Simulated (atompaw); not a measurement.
**As: generating and testing a PAW (atompaw) potential**

Aim: build the potential from the settings below, then test how well it stands in for the atom: scattering, ghost states and the plane-wave cutoff that it needs.

Program: atompaw 4.2.0.5. Reference atom: PBEsol, scalar-relativistic, spherical and spin-unpolarised. All values are calculated.

### Step 1. The design

The settings as typed:

| Property | Result |
| --- | --- |
| element | arsenic (As, Z = 33) |
| type | PAW |
| frozen core | [Ar] 3d10 |
| valence charge | 5 |
| reference configuration | 4s1.5 4p3.5 |
| partial waves | 4s (bound); 4s channel at 0.15 Ry; 4p (bound); 4p channel at 4.7 Ry; 4d channel at -0.15 Ry; 4d channel at 0.95 Ry |
| local potential | ultrasoft scheme with l = 3 at 0.5 Ry, radius 1.45 bohr |
| core correction | smooth core density matched at 1.55 bohr |
| augmentation charge | besselshape compensation charge, radius 1.80 bohr; PAW radius 1.85 bohr; waves and projectors: bloechl |

### Step 2. Generating the potential

As.input

```
As 33
GGA-PBESOL scalarrelativistic loggrid 1500 logderivrange -3 5 201
4 4 3 0 0 0
4 0 1.5
4 1 3.5
0 0 0
c
c
c
v
c
c
v
c
2
1.85 1.80 1.45 1.55
y
0.15
n
y
4.7
n
y
-0.15
y
0.95
n
bloechl besselshape
3 0.5 ultrasoft
PWSCFOUT
UPFDX 0.0125d0 UPFXMIN -7.d0 UPFZMESH 33.d0
END
```

Run with:

```sh
$ atompaw < As.input > As.log
```

The output, the file As (summary file):

```text
 Completed calculations for As (AE)

 Exchange-correlation type: GGA, Perdew-Burke-Ernzerhof modified (PBEsol)

 Radial integration grid is logarithmic 
 r0 =   2.5579037E-04 h =   8.4410822E-03   n =      1500 rmax =   8.0000000E+01

 Scalar relativistic calculation

 AEatom converged in  44 iterations
   nz     =  33.00
   delta  =       2.632069933465E-17

 All Electron Orbital energies:         
  n  l      occupancy      energy
  1  0      2.0000000E+00 -8.6073715E+02
  2  0      2.0000000E+00 -1.0924878E+02
  3  0      2.0000000E+00 -1.4021279E+01
  4  0      1.5000000E+00 -1.0989637E+00
  2  1      6.0000000E+00 -9.5830369E+01
  3  1      6.0000000E+00 -9.8728038E+00
  4  1      3.5000000E+00 -4.0612119E-01
  3  2      1.0000000E+01 -3.0488000E+00

 Total energy
   Total                    :    -4518.06910081561364

 ---
 Completed calculations for As (SC)

 Exchange-correlation type: GGA, Perdew-Burke-Ernzerhof modified (PBEsol)

 Radial integration grid is logarithmic 
 r0 =   2.5579037E-04 h =   8.4410822E-03   n =      1500 rmax =   8.0000000E+01

 Scalar relativistic calculation

 SCatom converged in   1 iterations
   nz     =  33.00
   delta  =       4.832671818344E-18

 Valence Electron Orbital energies:         
  n  l      occupancy      energy
   4  0      1.5000000E+00 -1.0989637E+00
   4  1      3.5000000E+00 -4.0612119E-01

 Total energy
   Total                    :    -4518.06910081489423
   Valence                  :     -172.06322741081812

 PAW parameters: 
       lmax =            2
         rc =    1.8536732446462088     
        irc =         1054
   rc_shape =    1.8073151882896414     
    rc_vloc =    1.4511256307929303     
    rc_core =    1.5525204698859403     
   Vloc: Non norm-conserving form with l= 3;e=   5.0000E-01
   Projector type: Bloechl + Gram-Schmidt ortho.
   Bessel compensation charge shape zeroed at   1.8073E+00

 Number of basis functions     6
 No.   n  nodes  l      Energy         Cp coeff         Occ
  1    4    3    0   -0.1098964E+01 -0.1702978E+02  0.1500000E+01
  2  999    4    0    0.1500000E+00  0.1310170E+01  0.0000000E+00
  3    4    2    1   -0.4061212E+00 -0.1453826E+02  0.3500000E+01
  4  999    3    1    0.4700000E+01 -0.1832872E+02  0.0000000E+00
  5  999    1    2   -0.1500000E+00 -0.2181335E+02  0.0000000E+00
  6  999    2    2    0.9500000E+00  0.2560105E+02  0.0000000E+00

 Eigenvalues of overlap operator (in the basis of projectors):
    1        4.35449042E-03
    2        2.85964970E-02
    3        1.75406734E-01
    4        1.07137471E+00
    5        5.27232825E+00
    6        1.85438239E+01

 Orbital leakage outside PAW augmentation regions
   orb  is_core?  %out_of_sphere
   1 0    T          -0.00
   2 0    T           0.00
   3 0    T           0.02
   4 0    F          48.52
   2 1    T           0.00
   3 1    T           0.06
   4 1    F          71.31
   3 2    T           0.88

 Summary of PAW energies
   Total valence energy     :   -172.06323586756440
   Smooth energy            :     12.06549583950784
   One center               :   -184.12873170707223
   Smooth kinetic           :      4.48826743045415
   Vloc energy              :     -1.35812304484303
   Smooth exch-corr         :     -6.19261111028127
   One-center xc            :   -157.70865714872505
```

It took 9.4 s on 1 thread of AMD EPYC 7R43, shared host.

All-electron and pseudo partial waves u(r) = r·R(r), from the program's wave files:

| r (bohr) | 4s AE | 4s PS |
| --- | --- | --- |
| 0.071 | 0.0652 | 0.0536 |
| 0.142 | 0.2339 | 0.1070 |
| 0.213 | 0.0885 | 0.1600 |
| 0.285 | -0.1407 | 0.2131 |
| 0.356 | -0.3072 | 0.2648 |
| 0.427 | -0.3773 | 0.3154 |
| 0.498 | -0.3615 | 0.3649 |
| 0.569 | -0.2848 | 0.4129 |
| 0.640 | -0.1718 | 0.4593 |
| 0.712 | -0.0398 | 0.5044 |
| 0.783 | 0.0938 | 0.5467 |
| 0.854 | 0.2221 | 0.5867 |
| 0.925 | 0.3397 | 0.6239 |
| 0.996 | 0.4437 | 0.6583 |
| 1.067 | 0.5332 | 0.6895 |
| 1.138 | 0.6079 | 0.7173 |
| 1.210 | 0.6693 | 0.7419 |
| 1.281 | 0.7168 | 0.7625 |
| 1.352 | 0.7525 | 0.7792 |
| 1.423 | 0.7776 | 0.7919 |
| 1.494 | 0.7935 | 0.8003 |
| 1.565 | 0.8013 | 0.8040 |
| 1.637 | 0.8021 | 0.8029 |
| 1.708 | 0.7969 | 0.7971 |
| 1.779 | 0.7868 | 0.7868 |
| 1.850 | 0.7724 | 0.7724 |

### Step 3. Does it scatter like the atom?

Taken from the files of the generation run. The phase is arctan(r·u′/u) with u = r·R, unwrapped, with energies in Ry. A pole is an energy at which the radial function vanishes at the test radius. The pseudo phase is shifted by a multiple of π to meet the all-electron one at the reference energy. Levels narrower than the energy grid can be missing from the poles. The last column is the largest difference on the grid between −1 and +1 Ry.

| channel | radius (bohr) | reference (Ry) | poles AE | poles PS | window around the reference with phases within 0.05 rad (Ry) | largest difference near zero (rad) |
| --- | --- | --- | --- | --- | --- | --- |
| s | 1.85 | -1.10 | 2.32 | -1.46, 2.35 | above -1.4 | 0.000 |
| p | 1.85 | -0.41 | 4.03 | 4.03 | the whole range | 0.001 |
| d | 1.85 | -0.15 | -2.94 | -2.26 | above -2.0 | 0.000 |

Phases (rad) along the scan:

| E (Ry) | p AE | p PS | s AE | s PS |
| --- | --- | --- | --- | --- |
| -3.00 | 1.174 | 1.173 | 1.016 | 4.154 |
| -2.52 | 1.121 | 1.120 | 0.871 | 4.008 |
| -2.04 | 1.044 | 1.044 | 0.608 | 3.744 |
| -1.56 | 0.927 | 0.927 | 0.117 | 3.248 |
| -1.08 | 0.733 | 0.733 | -0.527 | -0.527 |
| -0.60 | 0.386 | 0.386 | -0.970 | -0.970 |
| -0.12 | -0.168 | -0.168 | -1.206 | -1.206 |
| 0.36 | -0.708 | -0.709 | -1.341 | -1.341 |
| 0.84 | -1.040 | -1.041 | -1.426 | -1.426 |
| 1.32 | -1.227 | -1.228 | -1.486 | -1.486 |
| 1.80 | -1.342 | -1.342 | -1.532 | -1.530 |
| 2.28 | -1.418 | -1.419 | -1.568 | -1.566 |
| 2.76 | -1.474 | -1.474 | -1.599 | -1.596 |
| 3.24 | -1.516 | -1.517 | -1.627 | -1.622 |
| 3.72 | -1.551 | -1.551 | -1.652 | -1.646 |
| 4.20 | -1.581 | -1.581 | -1.677 | -1.668 |
| 4.68 | -1.608 | -1.608 | -1.703 | -1.690 |

### Step 4. Cutoff and ghost test in a Bessel basis

A separate test, outside the generator: the pseudo-atom's Hamiltonian at the reference potential is diagonalised in spherical Bessel functions j_l(qr) that vanish at 20 bohr, with q² up to the cutoff.

All-electron valence levels (Ry): 4s -1.0990, 4p -0.4061. The lowest levels of each channel (Ry) by cutoff; the last column sums, over occupied levels, occupation times the distance from the level at 400 Ry. A positive value at high cutoff is not a bound level.

| cutoff (Ry) | s #1 | s #2 | p #1 | d #1 | f #1 | Σ f·Δε (mRy) |
| --- | --- | --- | --- | --- | --- | --- |
| 8 | -1.0964 | -0.0315 | -0.4048 | 0.0624 | 0.1133 | 8.3 |
| 10 | -1.0976 | -0.0316 | -0.4058 | 0.0624 | 0.1133 | 3.1 |
| 12 | -1.0984 | -0.0316 | -0.4059 | 0.0624 | 0.1133 | 1.6 |
| 15 | -1.0987 | -0.0316 | -0.4059 | 0.0624 | 0.1133 | 1.1 |
| 18 | -1.0988 | -0.0316 | -0.4059 | 0.0624 | 0.1133 | 1.0 |
| 21 | -1.0988 | -0.0316 | -0.4059 | 0.0624 | 0.1133 | 1.0 |
| 25 | -1.0988 | -0.0316 | -0.4060 | 0.0624 | 0.1133 | 0.7 |
| 400 | -1.4711 | -1.0990 | -0.4061 | -2.3254 | 0.1133 | 0.0 |

The sum stays within 10 mRy from 8 Ry and within 1 mRy from 18 Ry. The sum leaves out empty levels, which can need more. Ghost test: ghost states, bound below the all-electron valence or empty levels of the same l: d at -31.6 eV, s at -20.0 eV.

### Step 5. Summary of results

| quantity | value |
| --- | --- |
| cutoffs for 10 and 1 mRy, occupied levels | 8 Ry and 18 Ry |
| bound ghosts | d at -31.64 eV, s at -20.02 eV |
| largest phase difference near zero energy, channels read | 0.001 rad |
| lowest eigenvalue of the overlap (Bessel basis) | 0.002 (s) |
| share of valence orbitals outside the PAW sphere | 4s 49 %, 4p 71 % |
| UPF file | written |

**Reading.** A bound ghost (d, s) makes it unfit for use: electrons can fall into a state that the atom doesn't have. The overlap operator is nearly singular (0.002). By its cutoff, 8 Ry for the looser tolerance, it is soft on the atom. Near zero energy the phases of the channels with partial waves agree within 0.001 rad.
